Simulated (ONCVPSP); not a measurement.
**Pseudopotential generation for arsenic: ONCV, PBE**

Aim: build the potential from the settings below, then test how well it stands in for the atom: other configurations, scattering, ghost states and the plane-wave cutoff that it needs.

Method: ONCVPSP 4.0.1.1 (patched build), PBE, scalar-relativistic.

## 1. The atom and the settings

The settings as typed:

| Item | Value |
| --- | --- |
| element | arsenic (As, Z = 33) |
| type | optimised norm-conserving Vanderbilt (ONCV) |
| frozen core | [Ar] 3d10 |
| valence charge | 5 |
| reference configuration | 4s2 4p3 |
| partial waves | 4s: rc 1.70 bohr, ncon 3, nbas 6, qcut 4.5 1/bohr, local; 4p: rc 1.70 bohr, ncon 3, nbas 8, qcut 5.2 1/bohr, 2 projectors, debl 2.6 Ha; d scattering state at 0.04 Ha: rc 1.80 bohr, ncon 4, nbas 9, qcut 5.3 1/bohr, 2 projectors, debl 1 Ha |
| local potential | the s channel |
| core correction | not asked for |

The outer shells as boxes (Hund's rule for the drawing; the calculation is spin-unpolarised):

```
[Ar] core
3d [↑↓][↑↓][↑↓][↑↓][↑↓]
4s [↑↓]
4p [↑ ][↑ ][↑ ]
```

The nodes and maxima of the atom's own shells, from an earlier all-electron run, set the scale for the radii.

All-electron outer shells of the reference configuration (PBE, scalar-relativistic, ld1.x):

```csv
shell,level (eV),outermost node (bohr),outermost maximum (bohr)
3p,-133.68,0.22,0.52
3d,-40.65,–,0.47
4s,-14.49,0.73,1.61
4p,-5.19,0.78,2.00
```

## 2. The generation run

Input file As.dat:

```
# ATOM AND REFERENCE CONFIGURATION
# atsym  z   nc   nv     iexc    psfile
  As 33.00    6    2        4      upf
#
#   n    l    f
    1    0    2.00
    2    0    2.00
    2    1    6.00
    3    0    2.00
    3    1    6.00
    3    2   10.00
    4    0    2.00
    4    1    3.00
#
# PSEUDOPOTENTIAL AND OPTIMIZATION
# lmax
    2
#
#   l,   rc,      ep,       ncon, nbas, qcut
    0    1.70    0.00    3    6    4.50
    1    1.70    0.00    3    8    5.20
    2    1.80    0.04    4    9    5.30
#
# LOCAL POTENTIAL
# lloc, lpopt,  rc(5),   dvloc0
    0    5    1.70    0.00
#
# VANDERBILT-KLEINMAN-BYLANDER PROJECTORs
# l, nproj, debl
    0    0    2.20
    1    2    2.60
    2    2    1.00
#
# MODEL CORE CHARGE
# icmod, fcfact, rcfact
    0    0.00    0.00
#
# LOG DERIVATIVE ANALYSIS
# epsh1, epsh2, depsh
   -2.00    5.00    0.02
#
# OUTPUT GRID
# rlmax, drl
    6.00    0.01
#
# TEST CONFIGURATIONS
# ncnf
    4
# nvcnf
#   n    l    f
    2
    4    0    2.00
    4    1    2.00
#
    2
    4    0    2.00
    4    1    1.00
#
    2
    4    0    2.00
    4    1    0.00
#
    2
    4    0    0.00
    4    1    5.00
#
```

Command:

```sh
$ oncvpsp.x < As.dat > As.out
```

The output, As.out (without the consistency checks and plot data):

```text
ONCVPSP  (Optimized Norm-Conservinng Vanderbilt PSeudopotential)
scalar-relativistic version 4.0.1.1, modified

#   n    l    f        energy (Ha)
    1    0    2.00    -4.3068475E+02
    2    0    2.00    -5.4637418E+01
    2    1    6.00    -4.7908348E+01
    3    0    2.00    -6.9936029E+00
    3    1    6.00    -4.9125576E+00
    3    2   10.00    -1.4936966E+00
    4    0    2.00    -5.3265325E-01
    4    1    3.00    -1.9091332E-01

Reference configufation results
  iterations    23
  all-electron total energy (Ha)   -2.26080651D+03

Begin loop to  construct optimized pseudo wave functions
and semi-local pseudopoentials for all angular momenta

Calculating optimized projector #   1

 for l=   0

    Fraction of norm inside rc  0.415203
    Optimizing pswf for qcut=   4.50 a_B^-1,  ecut=  10.14 Ha
    Residual kinetic energy error=  3.94D-04 Ha

    Energy error per electron        Cutoff
         Ha          eV             Ha
         0.01000     0.27211        6.48
         0.00100     0.02721        9.07
         0.00010     0.00272       24.67
         0.00001     0.00027       45.69

   Wellstate for l =  1  n =  6
     eigenvalue =   2.4091
     asymptotic potential =   2.9091
     half-point radius =  3.7281

Calculating optimized projector #   1

 for l=   1

    Fraction of norm inside rc  0.212043
    Optimizing pswf for qcut=   5.19 a_B^-1,  ecut=  13.49 Ha
    Residual kinetic energy error=  2.86D-05 Ha

    Energy error per electron        Cutoff
         Ha          eV             Ha
         0.01000     0.27211        2.59
         0.00100     0.02721        8.66
         0.00010     0.00272       11.86
         0.00001     0.00027       20.76

Calculating optimized projector #   2

 for l=   1

    Fraction of norm inside rc  0.114002
    Optimizing pswf for qcut=   5.19 a_B^-1,  ecut=  13.49 Ha
    Residual kinetic energy error=  2.76D-04 Ha

    Energy error per electron        Cutoff
         Ha          eV             Ha
         0.01000     0.27211        8.07
         0.00100     0.02721       11.49
         0.00010     0.00272       22.28
         0.00001     0.00027      102.54

   Wellstate for l =  2  n =  4
     eigenvalue =   0.0400
     asymptotic potential =   0.5400
     half-point radius = 36.3174

   Wellstate for l =  2  n =  5
     eigenvalue =   1.0400
     asymptotic potential =   1.5400
     half-point radius =  4.6981

Calculating optimized projector #   1

 for l=   2

    Fraction of norm inside rc  0.001673
    Optimizing pswf for qcut=   5.31 a_B^-1,  ecut=  14.09 Ha
    Residual kinetic energy error=  3.09D-05 Ha

    Energy error per electron        Cutoff
         Ha          eV             Ha
         0.01000     0.27211        0.30
         0.00100     0.02721        1.72
         0.00010     0.00272       10.57
         0.00001     0.00027       39.76

Calculating optimized projector #   2

 for l=   2

    Fraction of norm inside rc  0.141434
    Optimizing pswf for qcut=   5.31 a_B^-1,  ecut=  14.09 Ha
    Residual kinetic energy error=  3.13D-02 Ha

    Energy error per electron        Cutoff
         Ha          eV             Ha
         0.01000     0.27211       21.79
         0.00100     0.02721      109.53
         0.00010     0.00272      125.72
         0.00001     0.00027      178.80

Construct Vanderbilt / Kleinmman-Bylander projectors

B matrix Hermiticity error, ll=   1
   1   2   -1.3271E-04

  Orthonormal projector coefficients -8.8783E+00  8.2450E-01

B matrix Hermiticity error, ll=   2
   1   2    4.2374E-06

  Orthonormal projector coefficients -1.6416E+01  1.0414E+01

Pseudoatom total energy   -6.146916

Diagnostic tests using Vanderbilt-Kleinman-Bylander pseudopotentials
  1 or more projectors used as specified by nproj input data

   l    rcore       rmatch      e in        delta e   norm test  slope test

   0   1.7018865   1.7535594  -0.5326533   0.0000087   1.0000073   1.0001518

   1   1.7018865   1.7535594  -0.1909133  -0.0000002   1.0000070   1.0000176
   1   1.7018865   1.7535594   2.4090867   0.0000643   1.0001941   1.0001941

   2   1.8068013   1.8616597   0.0400000   0.0000095   1.0007309   1.0007309
run_diag: lschvkbbe ERROR   2   3   2  60  1.04000000E+00  8.86000002E-01
   2   1.8068013   1.8616597   1.0400000  -0.1540000   6.4080107   0.1150910

 Testing for bound ghosts
   n   l    E NL Schr. Eq   E Basis Diag.   E Cutoff

   2   1       -0.190913       -0.169252    103.71

       2                       -0.158279    134.61  WARNING - GHOST(-)

 Testing for highly-localized positive-energy ghosts
       l    <radius>/rc     E Basis Diag.   E Cutoff

Test configuration 0

   n   l     f        eae           eps        diff
   1   0  2.0000 -430.68474654
   2   0  2.0000  -54.63741766
   2   1  6.0000  -47.90834793
   3   0  2.0000   -6.99360286
   3   1  6.0000   -4.91255763
   3   2 10.0000   -1.49369658
   4   0  2.0000   -0.53265325   -0.53264455    8.70D-06
   4   1  3.0000   -0.19091332   -0.19091349   -1.70D-07

    Total energies and differences
      AE_ref= -2.26080651D+03  AE_tst= -2.26080651D+03  dif=  0.00D+00
      PS_ref= -6.14691600D+00  PS_tst= -6.14691600D+00  dif=  1.78D-15
      PSP excitation error= -1.78D-15

Test configuration 1

   n   l     f        eae           eps        diff
   1   0  2.0000 -431.04793338
   2   0  2.0000  -54.99773572
   2   1  6.0000  -48.26903610
   3   0  2.0000   -7.35274464
   3   1  6.0000   -5.27167127
   3   2 10.0000   -1.85213267
   4   0  2.0000   -0.85830378   -0.85865888   -3.55D-04
   4   1  2.0000   -0.49022998   -0.49052824   -2.98D-04

    Total energies and differences
      AE_ref= -2.26080651D+03  AE_tst= -2.26047028D+03  dif=  3.36D-01
      PS_ref= -6.14691600D+00  PS_tst= -5.81052206D+00  dif=  3.36D-01
      PSP excitation error= -1.66D-04

Test configuration 2

   n   l     f        eae           eps        diff
   1   0  2.0000 -431.48242963
   2   0  2.0000  -55.42607330
   2   1  6.0000  -48.69813149
   3   0  2.0000   -7.77848885
   3   1  6.0000   -5.69728781
   3   2 10.0000   -2.27619489
   4   0  2.0000   -1.22918273   -1.23006099   -8.78D-04
   4   1  1.0000   -0.83306953   -0.83380809   -7.39D-04

    Total energies and differences
      AE_ref= -2.26080651D+03  AE_tst= -2.25981179D+03  dif=  9.95D-01
      PS_ref= -6.14691600D+00  PS_tst= -5.15139577D+00  dif=  9.96D-01
      PSP excitation error= -8.04D-04

Test configuration 3

   n   l     f        eae           eps        diff
   1   0  2.0000 -431.97662462
   2   0  2.0000  -55.91023323
   2   1  6.0000  -49.18349980
   3   0  2.0000   -8.25834629
   3   1  6.0000   -6.17686237
   3   2 10.0000   -2.75313011
   4   0  2.0000   -1.63281311   -1.63248895    3.24D-04

    Total energies and differences
      AE_ref= -2.26080651D+03  AE_tst= -2.25879371D+03  dif=  2.01D+00
      PS_ref= -6.14691600D+00  PS_tst= -4.13280032D+00  dif=  2.01D+00
      PSP excitation error= -1.32D-03

Test configuration 4

   n   l     f        eae           eps        diff
   1   0  2.0000 -430.80800540
   2   0  2.0000  -54.75646416
   2   1  6.0000  -48.02717547
   3   0  2.0000   -7.11544372
   3   1  6.0000   -5.03385765
   3   2 10.0000   -1.61183053
   4   1  5.0000   -0.23642924   -0.23631613    1.13D-04

    Total energies and differences
      AE_ref= -2.26080651D+03  AE_tst= -2.26010620D+03  dif=  7.00D-01
      PS_ref= -6.14691600D+00  PS_tst= -5.44749012D+00  dif=  6.99D-01
      PSP excitation error=  8.84D-04
```

It took 4.4 s on 1 thread of Neoverse-N1, shared host.

All-electron and pseudo partial waves u(r) = r·R(r), from the program's wave files:

| r (bohr) | 4p AE | 4p PS |
| --- | --- | --- |
| 0.090 | 0.1651 | 0.0024 |
| 0.180 | 0.0772 | 0.0098 |
| 0.270 | -0.1127 | 0.0225 |
| 0.360 | -0.2425 | 0.0407 |
| 0.450 | -0.2808 | 0.0648 |
| 0.540 | -0.2467 | 0.0948 |
| 0.630 | -0.1684 | 0.1307 |
| 0.720 | -0.0683 | 0.1723 |
| 0.810 | 0.0386 | 0.2188 |
| 0.900 | 0.1432 | 0.2693 |
| 0.990 | 0.2402 | 0.3222 |
| 1.080 | 0.3270 | 0.3758 |
| 1.170 | 0.4027 | 0.4284 |
| 1.260 | 0.4672 | 0.4784 |
| 1.350 | 0.5210 | 0.5245 |
| 1.440 | 0.5649 | 0.5652 |
| 1.530 | 0.5998 | 0.5996 |
| 1.620 | 0.6266 | 0.6265 |
| 1.710 | 0.6461 | 0.6461 |
| 1.800 | 0.6591 | 0.6591 |
| 1.890 | 0.6664 | 0.6664 |
| 1.980 | 0.6689 | 0.6689 |
| 2.070 | 0.6671 | 0.6671 |
| 2.160 | 0.6618 | 0.6618 |
| 2.250 | 0.6534 | 0.6534 |
| 2.340 | 0.6426 | 0.6426 |

## 3. The configuration tests of the same run

Excitation and ionisation energies from 4s2 4p3, with the error of the potential.

```csv
valence configuration,charge,ΔE all-electron (eV),error AE − PS (meV)
4s2 4p2,+1,9.149,-4.5
4s2 4p1,+2,27.068,-22
4s2 4p0,+3,54.771,-36
4s0 4p5,0,19.056,+24
```

## 4. Scattering by logarithmic derivatives

Taken from the files of the generation run. The phase is arctan(r·R′/R) of the radial function R, unwrapped, with energies in Ha. A pole is an energy at which the radial function vanishes at the test radius. The pseudo phase is shifted by a multiple of π to meet the all-electron one at the reference energy. Levels narrower than the energy grid can be missing from the poles. The last column is the largest difference on the grid between −0.5 and +0.5 Ha.

```tsv
channel	radius (bohr)	reference (Ha)	poles AE	poles PS	window around the reference with phases within 0.05 rad (Ha)	largest difference near zero (rad)
s	1.72	-0.53	1.81	1.61	below 2.5	0.005
p	1.72	-0.19	2.73	2.73	below 4.6	0.000
d	1.83	0.04	-1.43, 3.58	-0.16, 4.49	-0.1 to 3.5	3.112
```

Phases (rad) along the scan:

| E (Ha) | d AE | d PS | p AE | p PS |
| --- | --- | --- | --- | --- |
| -1.98 | 1.118 | 1.262 | 1.062 | 1.057 |
| -1.62 | 0.362 | 1.230 | 0.957 | 0.952 |
| -1.26 | -1.797 | 1.186 | 0.789 | 0.786 |
| -0.90 | -1.952 | 1.124 | 0.504 | 0.501 |
| -0.54 | -2.075 | 1.030 | 0.032 | 0.031 |
| -0.18 | -2.244 | 0.801 | -0.519 | -0.519 |
| 0.18 | -2.529 | -2.527 | -0.912 | -0.912 |
| 0.54 | -3.036 | -3.031 | -1.142 | -1.142 |
| 0.90 | -3.662 | -3.661 | -1.281 | -1.282 |
| 1.26 | -4.086 | -4.084 | -1.373 | -1.374 |
| 1.62 | -4.316 | -4.310 | -1.439 | -1.440 |
| 1.98 | -4.452 | -4.439 | -1.490 | -1.490 |
| 2.34 | -4.540 | -4.520 | -1.532 | -1.532 |
| 2.70 | -4.603 | -4.576 | -1.568 | -1.568 |
| 3.06 | -4.653 | -4.617 | -1.601 | -1.602 |
| 3.42 | -4.695 | -4.649 | -1.634 | -1.636 |
| 3.78 | -4.733 | -4.674 | -1.667 | -1.673 |
| 4.14 | -4.771 | -4.695 | -1.704 | -1.719 |
| 4.50 | -4.811 | -4.713 | -1.748 | -1.786 |
| 4.86 | -4.858 | -4.729 | -1.803 | -1.910 |

## 5. Plane-wave cutoff and ghosts

Read off the output, the cutoffs (Ha) at which the residual kinetic energy of the hardest occupied pseudo-wave falls to 1 and 0.1 mHa per electron: 9.1 Ha and 25 Ha.

The program's own ghost test: GHOST(-) flagged for d at -4.3 eV; no localised positive-energy state flagged.

Cutoff (Ha) at which the first wave of each channel reaches a given error (Ha per electron):

| error | s | p | d |
| --- | --- | --- | --- |
| 1.0e-02 | 6.5 | 2.6 | 0.3 |
| 3.2e-03 | 7.8 | 6.3 | 0.8 |
| 1.0e-03 | 9.1 | 8.7 | 1.7 |
| 3.2e-04 | 11.1 | 10.4 | 5.4 |
| 1.0e-04 | 24.7 | 11.9 | 10.6 |
| 3.2e-05 | 31.1 | 13.7 | 14.1 |
| 1.0e-05 | 45.7 | 20.8 | 39.8 |

## 6. What came out

```
                                                quantity                 value
  cutoffs for 1 and 0.1 mHa per electron, occupied waves      9.1 Ha and 25 Ha
                                            bound ghosts         d at -4.31 eV
                                          GHOST(+) flags    none at low energy
                            largest test error (AE − PS)  -36 meV, for 4s2 4p0
largest phase difference near zero energy, channels read             3.112 rad
```

It has a bound ghost (d), a state that the atom doesn't have, and that rules the file out. By total energies transferability is fair: the largest error is 36 meV on 54.8 eV, for 4s2 4p0. That test lies far up in energy; among those under 40 eV, nearer to bonding, the largest error is 24 meV. By its cutoff, 9.1 Ha for the looser tolerance, it is soft on the atom at that tolerance. The tighter tolerance needs 25 Ha, and converged work needs a cutoff nearer that. Near zero energy the largest phase difference among the channels read is 3.11 rad, in the d channel. A step near π is an extra or missing state, not a misfit of shape. The pseudo curves have a pole with no partner nearby in the atom's: d at -0.16 Ha.
